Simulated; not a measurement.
# InAs (wurtzite): the cost of one run

Program: an electronic-structure code. Level of theory: DFT PBEsol, scalar-relativistic, plane waves, PAW. These are calculated values, not measurements.

### Step 1. The structure to begin with

Symmetry: P6_3mc, No. 186, hexagonal system. The conventional cell has a = 4.274 Å, b = 4.274 Å, c = 7.025 Å, α = 90.00°, β = 90.00°, γ = 120.00°. In (site symmetry 3m) has 4 As at 2.62 to 2.63 Å as nearest neighbours. As (site symmetry 3m) has 4 In at 2.62 to 2.63 Å as nearest neighbours.

Coordinates:

```xyz
4
Lattice="4.2740 0.0000 0.0000 -2.1370 3.7014 0.0000 0.0000 0.0000 7.0250" Properties=species:S:1:pos:R:3 pbc="T T T"
In    0.0000    2.4676    0.0000
In    2.1370    1.2338    3.5125
As    0.0000    2.4676    2.6344
As    2.1370    1.2338    6.1469
```

### Step 2. Cell and atoms relaxed at 0 GPa

input.yaml

```yaml
crystal:
  lattice:
    - [4.274, 0.0, 0.0]
    - [-2.137, 3.7013925758, 0.0]
    - [0.0, 0.0, 7.025]
  atoms:
    - { symbol: In, position: [0.3333333333, 0.6666666667, 0.0] }
    - { symbol: In, position: [0.6666666667, 0.3333333333, 0.5] }
    - { symbol: As, position: [0.3333333333, 0.6666666667, 0.375] }
    - { symbol: As, position: [0.6666666667, 0.3333333333, 0.875] }
scf:
  occupations: { method: gaussian, width: 0.02 }
output:
  forces: true
  stress: true
  eigenvalues: true
  write_density: true
  write_potential: true
  elf: true
  volumetric_format: npy
hamiltonian:
  xc: pbesol
basis:
  ecutwfc: 500
kpoints:
  mp_grid: { grid: [12, 12, 8] }
relax:
  f_tol: 0.002
  max_steps: 60
  cell: { stress_tol: 0.02, p_target: 0 }
```

Command:

```sh
$ dft run input.yaml --threads 4 --pin off --max-ram 10240MiB --backend cpu --events-out ev --progress --plain --runs-dir out
```

**Question.** How long does this run take on 4 threads of Arm Neoverse V1, shared host, and how much memory does it need?

About 60 s, with a peak of 0.69 GiB.
